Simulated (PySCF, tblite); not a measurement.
# C5H21NO5Si2, a solvent cluster: interaction energy and NMR shifts, part 3 of 4

tblite 0.8.0 and PySCF 2.14.0. Atoms count from 0, parts from 1. The steps go on from the part before.

### 4 Shielding tensors: PBE0/pcSseg-1

What the job is given:

```
{"job": {"kind": "nmr", "xc": "PBE0", "basis": "pcSseg-1"}, "charge": 0, "multiplicity": 1, "parts": [{"atoms": "0-15", "charge": 0, "multiplicity": 1}, {"atoms": "16-21", "charge": 0, "multiplicity": 1}, {"atoms": "22-27", "charge": 0, "multiplicity": 1}, {"atoms": "28-33", "charge": 0, "multiplicity": 1}]}
C     -0.172348     1.326671     3.622917
C      0.266660     1.227990     2.196700
O      1.422416     0.976883     1.901477
Si    -1.068975     1.524801     0.856652
O     -0.739819     0.735255    -0.514699
Si     0.435446     0.393305    -1.623458
N      1.592543    -0.571312    -0.806842
H      0.667489     1.263561     4.310218
H     -0.861350     0.504548     3.802575
H     -0.716343     2.254645     3.769460
H     -1.015025     2.970486     0.565474
H     -2.412200     1.144069     1.267293
H     -0.284089    -0.463610    -2.571033
H      0.829553     1.671521    -2.209943
H      2.432253    -0.832267    -1.296671
H      1.826758    -0.287559     0.134563
C     -3.884381    -1.009899    -0.826910
O     -2.601930    -1.474473    -0.473673
H     -4.593849    -1.784912    -0.540650
H     -4.134844    -0.082178    -0.301143
H     -3.965817    -0.839000    -1.903979
H     -1.950295    -0.799832    -0.714271
C     -0.134588    -1.997330     1.821853
O     -1.200017    -1.075441     1.894215
H      0.671261    -1.617695     2.449114
H     -0.450146    -2.977144     2.198975
H      0.230015    -2.102182     0.796745
H     -1.863042    -1.350840     1.235246
C      2.371247     3.603063    -0.132726
O      2.915708     2.310470    -0.119004
H      2.851548     4.142192    -0.948711
H      1.288397     3.583579    -0.308110
H      2.565265     4.139219     0.803391
H      2.482938     1.800477     0.584672
```

With the program's defaults for keys left out, this is: GIAO PBE0/pcSseg-1 NMR shielding, non-relativistic, gas phase.

The log of the run:

```text
coarse grid: 28192 points
cycle   1  E = -1211.5789404204  dE =  1.174e+00  |g| = 1.392e+00  |ddm| = 4.876e+00
cycle   2  E = -1210.9733408119  dE =  6.056e-01  |g| = 2.265e+00  |ddm| = 2.769e+00
cycle   3  E = -1211.9067315566  dE = -9.334e-01  |g| = 3.475e-01  |ddm| = 2.020e+00
cycle   4  E = -1211.9279463431  dE = -2.121e-02  |g| = 1.280e-01  |ddm| = 3.124e-01
cycle   5  E = -1211.9306611780  dE = -2.715e-03  |g| = 3.021e-02  |ddm| = 9.720e-02
cycle   6  E = -1211.9308285206  dE = -1.673e-04  |g| = 1.031e-02  |ddm| = 2.769e-02
cycle   7  E = -1211.9308478619  dE = -1.934e-05  |g| = 2.828e-03  |ddm| = 9.717e-03
cycle   8  E = -1211.9308492970  dE = -1.435e-06  |g| = 5.904e-04  |ddm| = 2.100e-03
final grid: 259736 points
cycle   9  E = -1212.0540363986  dE = -6.446e-05  |g| = 1.847e-02  |ddm| = 4.023e-02
cycle  10  E = -1212.0539394374  dE =  9.696e-05  |g| = 2.942e-02  |ddm| = 2.923e-02
cycle  11  E = -1212.0540980661  dE = -1.586e-04  |g| = 4.399e-03  |ddm| = 1.970e-02
cycle  12  E = -1212.0541016863  dE = -3.620e-06  |g| = 5.875e-04  |ddm| = 3.087e-03
cycle  13  E = -1212.0541017395  dE = -5.323e-08  |g| = 2.471e-04  |ddm| = 6.087e-04
cycle  14  E = -1212.0541017517  dE = -1.214e-08  |g| = 4.914e-05  |ddm| = 1.987e-04
cycle  15  E = -1212.0541017520  dE = -3.201e-10  |g| = 2.401e-05  |ddm| = 4.651e-05
converged SCF energy = -1212.0541017520

GIAO shielding tensors (ppm)
atom      isotropic    diamagn.    paramagn.     s11        s22        s33       span
  0 C      150.363     254.098    -103.736    117.901    141.801    191.386     73.486
  1 C      -69.261     262.028    -331.288   -204.027   -111.576    107.821    311.848
  2 O     -368.846     408.029    -776.876  -1055.078   -410.169    358.707   1413.785
  3 Si     402.060     885.913    -483.853    351.643    388.726    465.811    114.168
  4 O      300.855     407.614    -106.759    249.501    295.703    357.361    107.860
  5 Si     372.499     884.842    -512.343    355.530    360.645    401.322     45.792
  6 N      236.674     325.127     -88.452    202.994    236.245    270.784     67.790
  7 H       29.590      28.761       0.828     26.623     27.464     34.682      8.059
  8 H       28.469      31.346      -2.877     24.746     28.970     31.691      6.944
  9 H       29.307      28.580       0.727     26.435     29.013     32.473      6.038
 10 H       26.693      32.414      -5.720     23.622     25.645     30.812      7.190
 11 H       26.486      34.462      -7.976     23.882     25.856     29.719      5.836
 12 H       26.719      33.035      -6.316     22.795     25.266     32.097      9.302
 13 H       26.262      33.071      -6.809     23.180     24.537     31.068      7.888
 14 H       31.561      33.322      -1.761     25.354     25.898     43.431     18.077
 15 H       30.029      39.779      -9.749     23.872     26.111     40.105     16.233
 16 C      134.046     241.351    -107.305    105.306    112.855    183.977     78.671
 17 O      328.818     402.917     -74.099    277.008    317.083    392.365    115.357
 18 H       28.018      27.444       0.575     24.056     25.332     34.667     10.612
 19 H       27.948      30.061      -2.113     23.098     27.134     33.612     10.514
 20 H       27.942      28.418      -0.476     23.810     25.442     34.575     10.765
 21 H       28.932      40.989     -12.058     17.660     21.585     47.550     29.890
 22 C      135.452     249.917    -114.465    107.128    119.078    180.149     73.020
 23 O      305.145     398.195     -93.050    246.189    302.511    366.735    120.546
 24 H       28.931      34.639      -5.707     25.709     28.041     33.044      7.335
 25 H       28.250      30.373      -2.123     23.418     26.042     35.289     11.871
 26 H       27.579      36.005      -8.426     22.812     27.620     32.306      9.494
 27 H       27.597      36.933      -9.336     17.479     19.555     45.757     28.278
 28 C      133.853     243.678    -109.825    105.560    115.326    180.671     75.111
 29 O      332.332     397.291     -64.959    279.725    315.875    401.396    121.671
 30 H       28.193      28.096       0.097     24.576     25.719     34.284      9.708
 31 H       28.166      33.202      -5.036     23.385     28.563     32.549      9.164
 32 H       28.282      27.816       0.466     24.875     25.498     34.474      9.600
 33 H       28.914      36.847      -7.933     19.509     22.730     44.503     24.995

== part 1 alone, relaxed ==
coarse grid: 14240 points
cycle   1  E = -865.0097244621  dE =  8.394e-01  |g| = 1.090e+00  |ddm| = 3.615e+00
cycle   2  E = -864.3967349021  dE =  6.130e-01  |g| = 2.073e+00  |ddm| = 2.568e+00
cycle   3  E = -865.2178339258  dE = -8.211e-01  |g| = 2.767e-01  |ddm| = 1.983e+00
cycle   4  E = -865.2313934839  dE = -1.356e-02  |g| = 1.107e-01  |ddm| = 2.525e-01
cycle   5  E = -865.2334527461  dE = -2.059e-03  |g| = 2.882e-02  |ddm| = 8.799e-02
cycle   6  E = -865.2336088166  dE = -1.561e-04  |g| = 7.721e-03  |ddm| = 2.515e-02
cycle   7  E = -865.2336204957  dE = -1.168e-05  |g| = 2.132e-03  |ddm| = 8.147e-03
cycle   8  E = -865.2336213662  dE = -8.705e-07  |g| = 5.794e-04  |ddm| = 2.038e-03
final grid: 128024 points
cycle   9  E = -865.2909415684  dE = -7.998e-06  |g| = 1.335e-02  |ddm| = 2.296e-02
cycle  10  E = -865.2908542192  dE =  8.735e-05  |g| = 2.539e-02  |ddm| = 2.466e-02
cycle  11  E = -865.2909738715  dE = -1.197e-04  |g| = 2.517e-03  |ddm| = 1.714e-02
cycle  12  E = -865.2909750775  dE = -1.206e-06  |g| = 3.515e-04  |ddm| = 1.895e-03
cycle  13  E = -865.2909750974  dE = -1.985e-08  |g| = 1.490e-04  |ddm| = 3.875e-04
cycle  14  E = -865.2909751018  dE = -4.425e-09  |g| = 2.988e-05  |ddm| = 1.180e-04
cycle  15  E = -865.2909751019  dE = -1.505e-10  |g| = 1.147e-05  |ddm| = 3.062e-05
converged SCF energy = -865.2909751019

GIAO shielding tensors (ppm)
atom      isotropic    diamagn.    paramagn.     s11        s22        s33       span
  0 C      150.536     253.478    -102.941    117.179    142.653    191.777     74.599
  1 C      -63.838     256.815    -320.653   -185.095   -109.786    103.368    288.462
  2 O     -479.318     403.994    -883.312  -1305.662   -480.044    347.752   1653.413
  3 Si     401.900     882.500    -480.600    354.352    366.748    484.598    130.246
  4 O      311.322     400.326     -89.004    260.347    295.793    377.826    117.479
  5 Si     377.266     880.366    -503.100    361.236    365.425    405.137     43.902
  6 N      248.668     322.006     -73.338    198.372    254.564    293.066     94.694
  7 H       29.438      28.823       0.614     26.715     27.657     33.940      7.225
  8 H       29.259      29.522      -0.263     26.608     29.254     31.915      5.306
  9 H       29.280      29.449      -0.169     26.456     29.118     32.266      5.811
 10 H       26.404      30.535      -4.131     22.372     25.661     31.181      8.809
 11 H       26.432      30.762      -4.330     22.744     25.573     30.979      8.235
 12 H       26.524      28.555      -2.032     23.184     24.188     32.200      9.017
 13 H       26.258      29.317      -3.058     22.785     24.328     31.662      8.878
 14 H       31.783      30.013       1.771     24.648     26.700     44.002     19.354
 15 H       28.491      35.291      -6.799     19.050     25.338     41.086     22.036

== part 2 alone, relaxed ==
coarse grid: 4656 points
cycle   1  E = -115.4926655936  dE =  7.757e-02  |g| = 5.773e-01  |ddm| = 1.847e+00
cycle   2  E = -115.4433472555  dE =  4.932e-02  |g| = 7.915e-01  |ddm| = 8.378e-01
cycle   3  E = -115.5526291278  dE = -1.093e-01  |g| = 4.172e-02  |ddm| = 5.006e-01
cycle   4  E = -115.5529124073  dE = -2.833e-04  |g| = 1.661e-02  |ddm| = 3.014e-02
cycle   5  E = -115.5529740482  dE = -6.164e-05  |g| = 3.726e-03  |ddm| = 1.239e-02
cycle   6  E = -115.5529770151  dE = -2.967e-06  |g| = 2.016e-04  |ddm| = 2.294e-03
final grid: 43904 points
cycle   7  E = -115.5748074140  dE = -1.018e-05  |g| = 7.261e-03  |ddm| = 1.056e-02
cycle   8  E = -115.5748006799  dE =  6.734e-06  |g| = 9.538e-03  |ddm| = 8.334e-03
cycle   9  E = -115.5748175311  dE = -1.685e-05  |g| = 6.568e-04  |ddm| = 4.757e-03
cycle  10  E = -115.5748176170  dE = -8.588e-08  |g| = 6.741e-05  |ddm| = 4.561e-04
cycle  11  E = -115.5748176180  dE = -9.517e-10  |g| = 9.040e-06  |ddm| = 5.194e-05
converged SCF energy = -115.5748176180

GIAO shielding tensors (ppm)
atom      isotropic    diamagn.    paramagn.     s11        s22        s33       span
  0 C      132.544     243.781    -111.237    103.506    111.733    182.394     78.888
  1 O      331.740     386.792     -55.052    284.648    310.259    400.313    115.665
  2 H       27.968      28.693      -0.726     24.818     25.919     33.167      8.349
  3 H       27.912      29.282      -1.370     23.985     26.110     33.642      9.658
  4 H       27.914      29.285      -1.371     23.991     26.111     33.641      9.650
  5 H       32.031      31.542       0.489     22.709     29.240     44.143     21.434
```

Run time: 2.5 min. Hardware: 1 thread of Intel Xeon 6975P-C, shared host; peak memory 2.1 GiB.

Shifts follow as δ = σ(reference) − σ, with reference shieldings (ppm) from runs at the same level and on the same kind of geometry: 1H TMS 31.72, 13C TMS 186.9, 29Si TMS 349.2, 15N NH3 267.7, 17O H2O 336.1. The references are single molecules in the gas phase, so shifts against H2O, NH3, PH3, H3PO4 or CFCl3 are not on the usual liquid scales and can be off by tens of ppm.

```
atoms                           environment  σ (ppm)  δ (ppm)
   C1             carbon bonded to C, O, Si    -69.3    256.2
  C28               carbon bonded to O, 3 H    133.9     53.1
  C16               carbon bonded to O, 3 H    134.0     52.9
  C22               carbon bonded to O, 3 H    135.5     51.5
   C0               carbon bonded to C, 3 H    150.4     36.6
  H13  hydrogen on a silicon bonded to N, O    26.26     5.46
  H11  hydrogen on a silicon bonded to C, O    26.49     5.23
  H10  hydrogen on a silicon bonded to C, O    26.69     5.02
  H12  hydrogen on a silicon bonded to N, O    26.72     5.00
  H26      hydrogen on a carbon bonded to O    27.58     4.14
  H27     hydrogen on an oxygen bonded to C    27.60     4.12
  H20      hydrogen on a carbon bonded to O    27.94     3.77
  H19      hydrogen on a carbon bonded to O    27.95     3.77
  H18      hydrogen on a carbon bonded to O    28.02     3.70
  H31      hydrogen on a carbon bonded to O    28.17     3.55
  H30      hydrogen on a carbon bonded to O    28.19     3.52
  H25      hydrogen on a carbon bonded to O    28.25     3.47
  H32      hydrogen on a carbon bonded to O    28.28     3.43
   H8      hydrogen on a carbon bonded to C    28.47     3.25
  H33     hydrogen on an oxygen bonded to C    28.91     2.80
  H24      hydrogen on a carbon bonded to O    28.93     2.79
  H21     hydrogen on an oxygen bonded to C    28.93     2.79
   H9      hydrogen on a carbon bonded to C    29.31     2.41
   H7      hydrogen on a carbon bonded to C    29.59     2.13
  H15   hydrogen on a nitrogen bonded to Si    30.03     1.69
  H14   hydrogen on a nitrogen bonded to Si    31.56     0.16
   O2                    oxygen bonded to C   -368.8    704.9
   O4                 oxygen bonded to 2 Si    300.9     35.2
  O23                 oxygen bonded to C, H    305.1     30.9
  O17                 oxygen bonded to C, H    328.8      7.3
  O29                 oxygen bonded to C, H    332.3      3.7
  Si5           silicon bonded to N, O, 2 H    372.5    -23.3
  Si3           silicon bonded to C, O, 2 H    402.1    -52.9
   N6            nitrogen bonded to Si, 2 H    236.7     31.1
```

Charges from the same density, by scheme (e):

| atoms | Mulliken | IAO | Hirshfeld | ESP fit |
| --- | --- | --- | --- | --- |
| C0 | -0.26 | -0.47 | -0.13 | -0.55 |
| C1 | -0.02 | 0.16 | 0.10 | 0.58 |
| O2 | -0.45 | -0.42 | -0.17 | -0.48 |
| Si3 | 0.83 | 0.95 | 0.38 | 0.31 |
| O4 | -0.82 | -0.87 | -0.28 | -0.36 |
| Si5 | 0.92 | 1.11 | 0.43 | 0.75 |
| N6 | -0.64 | -0.85 | -0.31 | -0.86 |
| C16 | -0.05 | -0.20 | -0.04 | -0.17 |
| O17 | -0.51 | -0.53 | -0.19 | -0.48 |
| C22 | -0.07 | -0.21 | -0.05 | 0.05 |
| O23 | -0.51 | -0.56 | -0.19 | -0.62 |
| C28 | -0.06 | -0.19 | -0.05 | 0.07 |
| O29 | -0.49 | -0.56 | -0.24 | -0.60 |

Mayer bond orders: C0–C1 1.02, C1–O2 1.80, C1–Si3 0.78, Si3–O4 0.90, O4–Si5 0.82, Si5–N6 1.06, C16–O17 0.95, C22–O23 0.93, C28–O29 0.97.

Against the parts alone, each relaxed by itself:

```csv
atom,σ alone (ppm),σ in the cluster,shift on binding (ppm)
O2,-479.32,-368.85,-110.47
O23,331.74,305.14,+26.59
N6,248.67,236.67,+11.99
O4,311.32,300.86,+10.47
C1,-63.84,-69.26,+5.42
H27,32.03,27.60,+4.43
H33,32.03,28.91,+3.12
H21,32.03,28.93,+3.10
H15,28.49,30.03,-1.54
```

(Part 3 of 4 ends here.)
